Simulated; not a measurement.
# Os: a trial structure relaxed, part 3 of 3

Where does Os go from the start given, graphite type (P6_3/mmc, No. 194)?

DFT r2SCAN, scalar-relativistic, plane waves, PAW.

### Step 5. Relaxing cell and atoms

The input, input.yaml:

```yaml
crystal:
  lattice:
    - [4.2038650384, 0.0, 0.0]
    - [-2.1019325192, 3.6406539173, 0.0]
    - [0.0, 0.0, 4.8052862814]
  atoms:
    - { symbol: Os, position: [0.0, 0.0, 0.25] }
    - { symbol: Os, position: [0.0, 0.0, 0.75] }
    - { symbol: Os, position: [0.3333333333, 0.6666666667, 0.75] }
    - { symbol: Os, position: [0.6666666667, 0.3333333333, 0.25] }
basis:
  ecutwfc: 500
kpoints:
  mp_grid: { grid: [12, 12, 10] }
hamiltonian:
  xc: r2scan
scf:
  occupations: { method: gaussian, width: 0.1 }
output:
  forces: true
  stress: true
  eigenvalues: true
relax:
  adjacent_minimum: "off"
  f_tol: 0.01
  max_steps: 80
  cell: { stress_tol: 0.05 }
```

What it wrote:

```text
Warning: RAYON_NUM_THREADS=1 ignored (pool sized by the plan → 1); use --threads N
Engine: dft, aarch64-unknown-linux-gnu
Pseudopotentials: kind: paw
Pseudopotential: Os, paw, valence charge 16, recommended cutoff 500 eV (meta_gga), Os.paw
Functional definition: r2SCAN
  parameter k0 = 0.174
  parameter k1 = 0.065
  parameter a1 = 4.9479
  exchange = r2scan_x(k0 = k0, k1 = k1, a1 = a1)
  correlation = r2scan_c
Crystal: 4 atoms, lattice volume = 73.544 Å³
Basis set: ecut = 500 eV, 1871 PW (Γ), exchange–correlation on 128×128×144 points (64 copies of the dense FFT grid, shifted against one another)
Bands: 39, of which v1, the nominal top of the filled ones, is band 32 counted from 1 (31 counted from 0)
Symmetry: 24 space group operations
Space group: P63/mmc (ITA 194), of the structure as read, at distance tolerance 4.2e-5 Å
k-points: 114 of 1440
Non-local potential: Os, projectors of the file, l = 0: 3, l = 1: 2, l = 2: 2, l = 3: 1
PAW form: soft (Blöchl's): semilocal exchange-correlation on the pseudo side does not see the compensation charge
PAW frozen core: Os, regenerated for the run's functional (the file was generated under x = pbe(κ = 0.804, μ = 0.2195149727645171), c = pbe(β = 0.06672455060314922))
PAW one-centre angular grid: Os, 590 points (default); XC on 160 Gauss nodes
Initial density: superposition of atomic densities (neutral atoms: chi_scale 0, normalization atom), corrected by the library's trained network
Initial wavefunctions: pseudopotential atomic-orbital guess
Functional: x = r2scan, c = r2scan; τ floored in thin density (d = 2e-4 eV/Å³)
SCF iter   1: F=—  HF=-45583.137486 eV  |F-HF|=—  |Δ(HF+E_count)|=         —  Δρ=1.28e-2  dr2=1.15e-1  dr2_τ=1.09e-1  ethr=1.77e-3  ⟨swp⟩=5.4  Hψ=15553  notcnv=0
preconditioner: auto → Kerker (q_TF=auto, 2.666 Å⁻¹)  [metal: Δε(μ)=0.014 eV  Ē_g=5.416 eV  σ=0.100 eV  W_gap=0.08  n_scr=22 (ndim 8)  ℏωp=24.5 eV  f_vac=0.000  D(μ)=5.53/eV (n_scr^D=58)]
SCF iter   2: F=—  HF=-45583.178785 eV  |F-HF|=—  |Δ(HF+E_count)|=   4.13e-2  Δρ=6.73e-3  dr2=3.62e-2  dr2_τ=1.34e-2  ethr=1.80e-4  ⟨swp⟩=2.2  Hψ=7005  notcnv=0  defer=25
SCF iter   3: F=—  HF=-45583.178814 eV  |F-HF|=—  |Δ(HF+E_count)|=   2.90e-5  Δρ=3.97e-3  dr2=9.75e-3  dr2_τ=2.25e-3  ethr=5.66e-5  ⟨swp⟩=2.1  Hψ=5446  notcnv=0  defer=25
SCF iter   4: F=—  HF=-45583.179900 eV  |F-HF|=—  |Δ(HF+E_count)|=   1.09e-3  Δρ=1.07e-3  dr2=9.20e-4  dr2_τ=2.99e-5  ethr=1.52e-5  ⟨swp⟩=2.1  Hψ=5709  notcnv=0  defer=26
SCF iter   5: F=—  HF=-45583.180288 eV  |F-HF|=—  |Δ(HF+E_count)|=   3.89e-4  Δρ=2.75e-4  dr2=7.57e-5  dr2_τ=1.88e-6  ethr=1.44e-6  ⟨swp⟩=2.0  Hψ=6117  notcnv=0  defer=26
SCF iter   6: F=—  HF=-45583.180316 eV  |F-HF|=—  |Δ(HF+E_count)|=   2.80e-5  Δρ=6.05e-5  dr2=2.91e-6  dr2_τ=1.28e-7  ethr=1.18e-7  ⟨swp⟩=2.0  Hψ=6159  notcnv=0  defer=29
SCF iter   7: F=—  HF=-45583.180319 eV  |F-HF|=—  |Δ(HF+E_count)|=   2.44e-6  Δρ=1.68e-5  dr2=1.70e-7  dr2_τ=6.58e-9  ethr=4.54e-9  ⟨swp⟩=2.0  Hψ=6122  notcnv=0  defer=29
SCF iter   8: F=-45583.180319 eV  HF=-45583.180319 eV  |F-HF|=9.94e-9  |Δ(HF+E_count)|=   2.85e-7  Δρ=3.64e-6  dr2=6.41e-9  dr2_τ=9.68e-10  ethr=1.56e-10  ⟨swp⟩=7.4  Hψ=15994  notcnv=0
SCF 1 converged in 8 iterations: F = -45583.180319 eV  dr2 = 6.41e-9
relax step   1: F+E_penalty+E_count = -45583.18031908 eV  Δ(F+E_penalty+E_count) = +0.000e0 eV  max|allowed force component| = 2.220e-16 eV/Å  Δτ_max = 0.0000 Å  P = +0.122 GPa  Ω = 73.544 Å³  (8 SCF iters, dr2 threshold 1.00e-7 eV, accepted)
Crystal: 4 atoms, lattice volume = 73.764 Å³
Basis set: ecut = 500 eV, 1883 PW (Γ), exchange–correlation on 128×128×144 points (64 copies of the dense FFT grid, shifted against one another)
Initial density: handed on by an earlier stage of this run
Initial wavefunctions: those handed on with the density
iter 1 solved again at ethr=3.40e-6 eV; its pass at ethr=3.10e-3 eV (dr2=2.17e-3 eV) is discarded
SCF iter   1: F=—  HF=-45583.177594 eV  |F-HF|=—  |Δ(HF+E_count)|=         —  Δρ=1.58e-3  dr2=1.99e-3  dr2_τ=1.22e-2  ethr=3.40e-6  ⟨swp⟩=2.1  Hψ=21627  notcnv=0
preconditioner: auto → Kerker (q_TF=auto, 2.664 Å⁻¹)  [metal: Δε(μ)=0.004 eV  Ē_g=5.418 eV  σ=0.100 eV  W_gap=0.02  n_scr=22 (ndim 8)  ℏωp=24.5 eV  f_vac=0.000  D(μ)=5.56/eV (n_scr^D=58)]
SCF iter   2: F=—  HF=-45583.185976 eV  |F-HF|=—  |Δ(HF+E_count)|=   8.38e-3  Δρ=9.79e-4  dr2=1.00e-3  dr2_τ=2.84e-4  ethr=3.11e-6  ⟨swp⟩=2.0  Hψ=7540  notcnv=0
SCF iter   3: F=—  HF=-45583.185937 eV  |F-HF|=—  |Δ(HF+E_count)|=   3.90e-5  Δρ=5.53e-4  dr2=1.01e-4  dr2_τ=2.09e-5  ethr=1.57e-6  ⟨swp⟩=1.1  Hψ=4504  notcnv=0
SCF iter   4: F=—  HF=-45583.185950 eV  |F-HF|=—  |Δ(HF+E_count)|=   1.28e-5  Δρ=2.67e-4  dr2=2.86e-5  dr2_τ=2.03e-6  ethr=1.58e-7  ⟨swp⟩=1.0  Hψ=4453  notcnv=0
SCF iter   5: F=—  HF=-45583.185967 eV  |F-HF|=—  |Δ(HF+E_count)|=   1.67e-5  Δρ=3.60e-5  dr2=6.35e-7  dr2_τ=5.21e-8  ethr=4.47e-8  ⟨swp⟩=2.0  Hψ=6197  notcnv=0
SCF iter   6: F=-45583.185968 eV  HF=-45583.185968 eV  |F-HF|=9.69e-9  |Δ(HF+E_count)|=   1.18e-6  Δρ=1.30e-5  dr2=1.46e-7  dr2_τ=9.50e-9  ethr=6.25e-10  ⟨swp⟩=5.3  Hψ=16415  notcnv=0
SCF 2 converged in 6 iterations: F = -45583.185968 eV  dr2 = 1.46e-7
relax step   2: F+E_penalty+E_count = -45583.18596812 eV  Δ(F+E_penalty+E_count) = -5.649e-3 eV  max|allowed force component| = 7.401e-17 eV/Å  Δτ_max = 0.0000 Å  P = -0.091 GPa  Ω = 73.764 Å³  energy of the carried Pulay correction = -1.351e-4 eV  (6 SCF iters, dr2 threshold 4.00e-7 eV, accepted)
Crystal: 4 atoms, lattice volume = 73.704 Å³
iter 1 solved again at ethr=1.69e-7 eV; its pass at ethr=3.10e-3 eV (dr2=1.08e-4 eV) is discarded
SCF iter   1: F=—  HF=-45583.185724 eV  |F-HF|=—  |Δ(HF+E_count)|=         —  Δρ=4.34e-4  dr2=1.66e-4  dr2_τ=7.53e-4  ethr=1.69e-7  ⟨swp⟩=3.0  Hψ=19347  notcnv=0
preconditioner: auto → Kerker (q_TF=auto, 2.665 Å⁻¹)  [metal: Δε(μ)=0.004 eV  Ē_g=5.429 eV  σ=0.100 eV  W_gap=0.02  n_scr=22 (ndim 8)  ℏωp=24.5 eV  f_vac=0.000  D(μ)=5.52/eV (n_scr^D=58)]
SCF iter   2: F=—  HF=-45583.186183 eV  |F-HF|=—  |Δ(HF+E_count)|=   4.60e-4  Δρ=2.72e-4  dr2=8.17e-5  dr2_τ=2.57e-5  ethr=1.69e-7  ⟨swp⟩=2.0  Hψ=7524  notcnv=0
SCF iter   3: F=—  HF=-45583.186179 eV  |F-HF|=—  |Δ(HF+E_count)|=   4.16e-6  Δρ=1.47e-4  dr2=9.57e-6  dr2_τ=1.26e-6  ethr=1.28e-7  ⟨swp⟩=1.2  Hψ=4483  notcnv=0
SCF iter   4: F=—  HF=-45583.186181 eV  |F-HF|=—  |Δ(HF+E_count)|=   2.17e-6  Δρ=5.86e-5  dr2=1.63e-6  dr2_τ=2.30e-7  ethr=1.49e-8  ⟨swp⟩=2.4  Hψ=5501  notcnv=0
SCF iter   5: F=-45583.186182 eV  HF=-45583.186182 eV  |F-HF|=6.37e-8  |Δ(HF+E_count)|=   8.96e-7  Δρ=9.89e-6  dr2=4.90e-8  dr2_τ=1.04e-8  ethr=3.65e-10  ⟨swp⟩=3.0  Hψ=16648  notcnv=0
SCF 3 converged in 5 iterations: F = -45583.186182 eV  dr2 = 4.90e-8
relax step   3: F+E_penalty+E_count = -45583.18618216 eV  Δ(F+E_penalty+E_count) = -2.140e-4 eV  max|allowed force component| = 2.544e-16 eV/Å  Δτ_max = 0.0000 Å  P = +0.246 GPa  Ω = 73.704 Å³  energy of the carried Pulay correction = -9.663e-5 eV  (5 SCF iters, dr2 threshold 2.33e-7 eV, accepted)
Crystal: 4 atoms, lattice volume = 73.815 Å³
iter 1 solved again at ethr=3.99e-9 eV; its pass at ethr=3.10e-3 eV (dr2=2.55e-6 eV) is discarded
SCF iter   1: F=—  HF=-45583.185875 eV  |F-HF|=—  |Δ(HF+E_count)|=         —  Δρ=6.36e-5  dr2=2.12e-6  dr2_τ=2.78e-4  ethr=3.99e-9  ⟨swp⟩=3.0  Hψ=21532  notcnv=0
preconditioner: auto → Kerker (q_TF=auto, 2.664 Å⁻¹)  [metal: Δε(μ)=0.003 eV  Ē_g=5.418 eV  σ=0.100 eV  W_gap=0.02  n_scr=22 (ndim 8)  ℏωp=24.4 eV  f_vac=0.000  D(μ)=5.52/eV (n_scr^D=58)]
SCF iter   2: F=—  HF=-45583.186154 eV  |F-HF|=—  |Δ(HF+E_count)|=   2.79e-4  Δρ=6.41e-5  dr2=3.16e-6  dr2_τ=4.25e-7  ethr=3.31e-9  ⟨swp⟩=2.7  Hψ=8603  notcnv=0
SCF iter   3: F=—  HF=-45583.186154 eV  |F-HF|=—  |Δ(HF+E_count)|=   2.35e-7  Δρ=3.20e-5  dr2=8.74e-7  dr2_τ=5.37e-8  ethr=3.31e-9  ⟨swp⟩=2.0  Hψ=6177  notcnv=0
SCF iter   4: F=-45583.186154 eV  HF=-45583.186154 eV  |F-HF|=1.92e-9  |Δ(HF+E_count)|=   1.21e-7  Δρ=1.06e-5  dr2=8.30e-8  dr2_τ=9.31e-9  ethr=2.85e-10  ⟨swp⟩=3.0  Hψ=16429  notcnv=0
SCF 4 converged in 4 iterations: F = -45583.186154 eV  dr2 = 8.30e-8
relax step   4: F+E_penalty+E_count = -45583.18615366 eV  Δ(F+E_penalty+E_count) = +2.851e-5 eV  max|allowed force component| = 2.267e-16 eV/Å  Δτ_max = 0.0000 Å  P = -0.104 GPa  Ω = 73.815 Å³  energy of the carried Pulay correction = -1.665e-4 eV  (4 SCF iters, dr2 threshold 1.82e-7 eV, accepted)
Crystal: 4 atoms, lattice volume = 73.778 Å³
iter 1 solved again at ethr=5.72e-10 eV; its pass at ethr=3.10e-3 eV (dr2=3.66e-7 eV) is discarded
SCF iter   1: F=—  HF=-45583.186151 eV  |F-HF|=—  |Δ(HF+E_count)|=         —  Δρ=4.28e-5  dr2=9.78e-7  dr2_τ=4.27e-5  ethr=5.72e-10  ⟨swp⟩=3.0  Hψ=21617  notcnv=0
preconditioner: auto → Kerker (q_TF=auto, 2.664 Å⁻¹)  [metal: Δε(μ)=0.003 eV  Ē_g=5.422 eV  σ=0.100 eV  W_gap=0.02  n_scr=22 (ndim 8)  ℏωp=24.5 eV  f_vac=0.000  D(μ)=5.52/eV (n_scr^D=58)]
SCF iter   2: F=—  HF=-45583.186191 eV  |F-HF|=—  |Δ(HF+E_count)|=   4.02e-5  Δρ=3.33e-5  dr2=8.04e-7  dr2_τ=1.36e-7  ethr=5.72e-10  ⟨swp⟩=2.7  Hψ=8398  notcnv=0
SCF iter   3: F=—  HF=-45583.186191 eV  |F-HF|=—  |Δ(HF+E_count)|=   9.75e-9  Δρ=2.10e-5  dr2=1.72e-7  dr2_τ=3.15e-8  ethr=5.72e-10  ⟨swp⟩=2.0  Hψ=5876  notcnv=0
SCF iter   4: F=—  HF=-45583.186192 eV  |F-HF|=—  |Δ(HF+E_count)|=   2.75e-8  Δρ=1.07e-5  dr2=1.01e-7  dr2_τ=1.41e-8  ethr=2.69e-10  ⟨swp⟩=2.1  Hψ=5857  notcnv=0
SCF iter   5: F=-45583.186192 eV  HF=-45583.186192 eV  |F-HF|=1.45e-9  |Δ(HF+E_count)|=   7.97e-9  Δρ=1.97e-6  dr2=2.64e-9  dr2_τ=4.90e-10  ethr=7.05e-11  ⟨swp⟩=2.6  Hψ=14893  notcnv=0
SCF 5 converged in 5 iterations: F = -45583.186192 eV  dr2 = 2.64e-9
relax step   5: F+E_penalty+E_count = -45583.18619151 eV  Δ(F+E_penalty+E_count) = -3.785e-5 eV  max|allowed force component| = 1.180e-16 eV/Å  Δτ_max = 0.0000 Å  P = -0.000 GPa  Ω = 73.778 Å³  energy of the carried Pulay correction = -1.433e-4 eV  (5 SCF iters, dr2 threshold 4.51e-8 eV, accepted)
Initial wavefunctions: pseudopotential atomic-orbital guess (no wavefunctions were taken with the density)
iter 1 solved again at ethr=2.40e-7 eV; its pass at ethr=3.10e-3 eV (dr2=1.53e-4 eV) is discarded
SCF iter   1: F=—  HF=-45583.186259 eV  |F-HF|=—  |Δ(HF+E_count)|=         —  Δρ=1.37e-4  dr2=3.37e-7  dr2_τ=1.29e-6  ethr=2.40e-7  ⟨swp⟩=3.0  Hψ=25712  notcnv=0
preconditioner: auto → Kerker (q_TF=auto, 2.664 Å⁻¹)  [metal: Δε(μ)=0.004 eV  Ē_g=5.422 eV  σ=0.100 eV  W_gap=0.02  n_scr=22 (ndim 8)  ℏωp=24.5 eV  f_vac=0.000  D(μ)=5.52/eV (n_scr^D=58)]
SCF iter   2: F=—  HF=-45583.186316 eV  |F-HF|=—  |Δ(HF+E_count)|=   5.70e-5  Δρ=6.94e-5  dr2=8.97e-8  dr2_τ=1.36e-6  ethr=5.26e-10  ⟨swp⟩=2.3  Hψ=7977  notcnv=0
SCF iter   3: F=—  HF=-45583.186356 eV  |F-HF|=—  |Δ(HF+E_count)|=   3.95e-5  Δρ=5.81e-6  dr2=3.48e-8  dr2_τ=1.17e-8  ethr=1.40e-10  ⟨swp⟩=2.0  Hψ=6334  notcnv=0
SCF iter   4: F=—  HF=-45583.186356 eV  |F-HF|=—  |Δ(HF+E_count)|=   7.07e-8  Δρ=1.56e-6  dr2=1.02e-9  dr2_τ=4.75e-10  ethr=5.44e-11  ⟨swp⟩=1.9  Hψ=5129  notcnv=0
SCF iter   5: F=—  HF=-45583.186356 eV  |F-HF|=—  |Δ(HF+E_count)|=   1.57e-9  Δρ=6.55e-7  dr2=1.33e-10  dr2_τ=5.10e-11  ethr=1.60e-12  ⟨swp⟩=2.0  Hψ=6275  notcnv=0
SCF iter   6: F=-45583.186356 eV  HF=-45583.186356 eV  |F-HF|=5.09e-11  |Δ(HF+E_count)|=  6.33e-10  Δρ=1.30e-7  dr2=1.03e-11  dr2_τ=1.33e-12  ethr=1.00e-12  ⟨swp⟩=4.9  Hψ=14534  notcnv=0
SCF 6 converged in 6 iterations: F = -45583.186356 eV  dr2 = 1.03e-11
relax step   6: F+E_penalty+E_count = -45583.18635595 eV  Δ(F+E_penalty+E_count) = -1.644e-4 eV  max|allowed force component| = 7.170e-17 eV/Å  Δτ_max = 0.0000 Å  P = +0.001 GPa  Ω = 73.778 Å³  stress off target by 7.36e-3 GPa  SCF on the basis re-selected at this cell (its energy is not comparable with the rows above)  (6 SCF iters)
basis re-selected at this cell: Δ(F+E_penalty+E_count) = -1.644e-4 eV, ΔP = +0.001 GPa vs the last step (what re-selecting the basis moved, of the pressure what is left beyond the Pulay correction that the steps carried, after the strain that the cell walked since its last selection, with what the two solves' SCF thresholds leave and, on support functions, any second-order correction that the steps lacked; it is no measure of the basis error at this ecutwfc). This SCF's stress stands 7.36e-3 GPa from its target on what of the cell is left free (relax.cell.stress_tol is 5.00e-2 GPa) and its largest allowed force component is 7.17e-17 eV/Å (relax.f_tol is 1.00e-2 eV/Å): within both
SCF converged after 6 iterations
Free energy (F): -45583.186356 eV
Harris-Foulkes:  -45583.186356 eV  (|F-HF|=5.09e-11)
Internal energy: -45583.158759 eV  (E = F + TS)
E sigma→0 (E₀):  -45583.172557 eV
Entropy (-TS):   -0.027597 eV (-6.899 meV/atom)
Fermi energy:    18.811774 eV
--- Per-component energies (eV) ---
  E_band       = -767.092626
  E_kinetic    = 2251.431887
  E_local      = -4915.450357  (includes V_loc(G=0)·N_el)
  E_nonlocal   = -1.156980
  E_hartree    = 1970.264060
  E_xc         = -1005.112533
  E_vxc        = -1246.631616  (∫ρ·V_xc dr)
  E_paw        = -36157.783957  (= ΣΔE_a)
  E_vpaw       = -869.006581  (= ΣTr[D̂ρ^β])
  E_aug_tail   = -0.000627  (compensation charges beyond the density's cutoff)
  E_vtau       = 73.193649  (kinetic-family band-sum trace: ∫τ·v_τ [+ j·A + Jᵃ·Aᵃ] dr)
  E_ewald      = -7723.810201
  E_core_change = -1.540051  (= ΣΔE_core)
  E_smearing   = -0.027597  (= −TS)
  E_closure    = 0.000000  (closes the sum)
  Σ components = -45583.186356   (vs F -45583.186356, Δ=0.00e0)
--- Forces (eV/Å), atoms counted from 1 ---
  atom   1  Os    -0.00000000     0.00000000    -0.00000000
  atom   2  Os     0.00000000     0.00000000     0.00000000
  atom   3  Os    -0.00000000    -0.00000000    -0.00000000
  atom   4  Os     0.00000000     0.00000000     0.00000000
  max |Σ_I F_I| component: 6.48e-17 eV/Å
--- Stress (GPa, compression-positive) ---
       -0.002364       0.000000      -0.000000
        0.000000      -0.002364      -0.000000
       -0.000000      -0.000000       0.007357
  P = ⅓ Tr σ = 0.0009 GPa (0.009 kbar)
--- Band table (eV; the first three rows and the last of 114) ---
  k-point 0: bands = ["-70.1030", "-69.9603", "-69.4485", "-69.4407", "-29.8119", "-29.2860", "-29.2860", "-29.1440", "-29.1440", "-28.2710", "-28.2033", "-28.0402", "-28.0057", "-28.0057", "-27.9865", "-27.9865", "9.3209", "12.0267", "12.7336", "13.0166", "13.0166", "15.1398", "15.1398", "15.7333", "15.7333", "15.9293", "15.9293", "16.4881", "16.4881", "16.8140", "16.8140", "17.4532", "18.2548", "19.3956", "19.3956", "19.8028", "19.9902", "19.9902", "26.1441"]
  k-point 1: bands = ["-70.0995", "-69.9638", "-69.4483", "-69.4409", "-29.7747", "-29.2824", "-29.2824", "-29.1473", "-29.1473", "-28.2959", "-28.2017", "-28.0603", "-28.0054", "-28.0054", "-27.9872", "-27.9872", "9.4264", "12.1537", "12.6851", "13.0792", "13.0792", "15.1632", "15.1632", "15.5375", "15.5375", "16.0091", "16.0091", "16.5002", "16.5002", "16.9205", "16.9205", "17.4586", "17.8294", "19.3722", "19.3722", "19.7980", "19.7980", "20.0597", "25.9939"]
  k-point 2: bands = ["-70.0894", "-69.9739", "-69.4478", "-69.4415", "-29.6661", "-29.2721", "-29.2721", "-29.1571", "-29.1571", "-28.3858", "-28.1970", "-28.1000", "-28.0045", "-28.0045", "-27.9890", "-27.9890", "9.7255", "12.5265", "12.5337", "13.2593", "13.2593", "15.2248", "15.2248", "15.2353", "15.2353", "16.0312", "16.0312", "16.5409", "16.5409", "17.0785", "17.1606", "17.1606", "17.4826", "19.2990", "19.2990", "19.3312", "19.3312", "20.1609", "25.8241"]
  k-point 113: bands = ["-70.0093", "-70.0093", "-69.4687", "-69.4687", "-29.3395", "-29.3395", "-29.0052", "-29.0052", "-28.8366", "-28.8366", "-28.3894", "-28.3894", "-28.1919", "-28.1919", "-27.8574", "-27.8574", "12.7163", "12.7163", "12.8935", "12.8935", "13.8933", "13.8933", "14.6787", "14.6787", "15.0103", "15.0103", "15.1218", "15.1218", "17.3699", "17.3699", "17.9860", "17.9860", "19.6174", "19.6174", "20.6642", "20.6642", "20.7173", "20.7173", "20.7404"]
--- Relaxed structure (5 steps of the walk, 5 accepted, 1 SCFs on fresh bases) ---
  F+E_penalty+E_count = -45583.18635595 eV   max|allowed force component| = 7.170e-17 eV/Å   (the final SCF, on the basis selected at the relaxed cell)
  cell:  # Å, volume = 73.7780 Å³
    - [4.189964194026966, 2.064292364689041e-33, -6.441477881038451e-35]
    - [-2.094982097013483, 3.6286154329745424, 4.407583645592352e-19]
    - [-7.363020699072672e-35, 5.817554128268156e-19, 4.852615756004714]
  atoms:
    - { symbol: Os, position: [7.071774014546882e-34, 4.935195482492292e-34, 0.24999999999999997] }
    - { symbol: Os, position: [-8.546314128218359e-34, -6.98149604840373e-34, 0.7499999999999998] }
    - { symbol: Os, position: [0.3333333333333333, 0.6666666666666667, 0.7499999999999998] }
    - { symbol: Os, position: [0.6666666666666667, 0.3333333333333333, 0.24999999999999997] }
```

It took 2.9 min on 1 thread of an Arm CPU, shared host; peak memory 0.7 GiB.

Relaxation path:

```
step  energy from step 1 (eV/cell)  largest force component (eV/Å)  pressure (GPa)  volume (Å³)
   1                        0.0000                          0.0000            0.12        73.54
   2                       -0.0056                          0.0000           -0.09        73.76
   3                       -0.0059                          0.0000            0.25        73.70
   4                       -0.0058                          0.0000           -0.10        73.82
   5                       -0.0059                          0.0000            0.00        73.78
   6                       -0.0060                          0.0000            0.00        73.78
```

Step 1 is the start. Step 6 repeats the geometry before it on a plane-wave basis chosen anew for that cell, so its energy need not be comparable with the rows above.

|  | before | after | change |
| --- | --- | --- | --- |
| a (Å) | 4.204 | 4.190 | -0.3 % |
| b (Å) | 4.204 | 4.190 | -0.3 % |
| c (Å) | 4.805 | 4.853 | +1.0 % |
| volume (Å³/atom) | 18.39 | 18.44 | +0.3 % |
| shortest distance (Å) | 2.403 | 2.419 | +0.7 % |
| space group (0.01 Å) | P6_3/mmc | P6_3/mmc | same |

The run keeps the 24 symmetry operations of the start, so it could not have lowered the symmetry.

### Step 6. Results

The summary covers parts 1 to 3. Changes of volume or cell count from the first structure of part 1.

| quantity | value |
| --- | --- |
| cell | a = 4.190 Å, b = 4.190 Å, c = 4.853 Å, α = 90.00°, β = 90.00°, γ = 120.00° |
| space group | P6_3/mmc (No. 194) |
| volume | 18.44 Å³/atom |
| gap on the mesh | none (metal) |

**Reading.** The space group stayed P6_3/mmc, and from the first guess the volume went from 15.23 to 18.44 Å³/atom. Spin-orbit coupling is left out for Os.
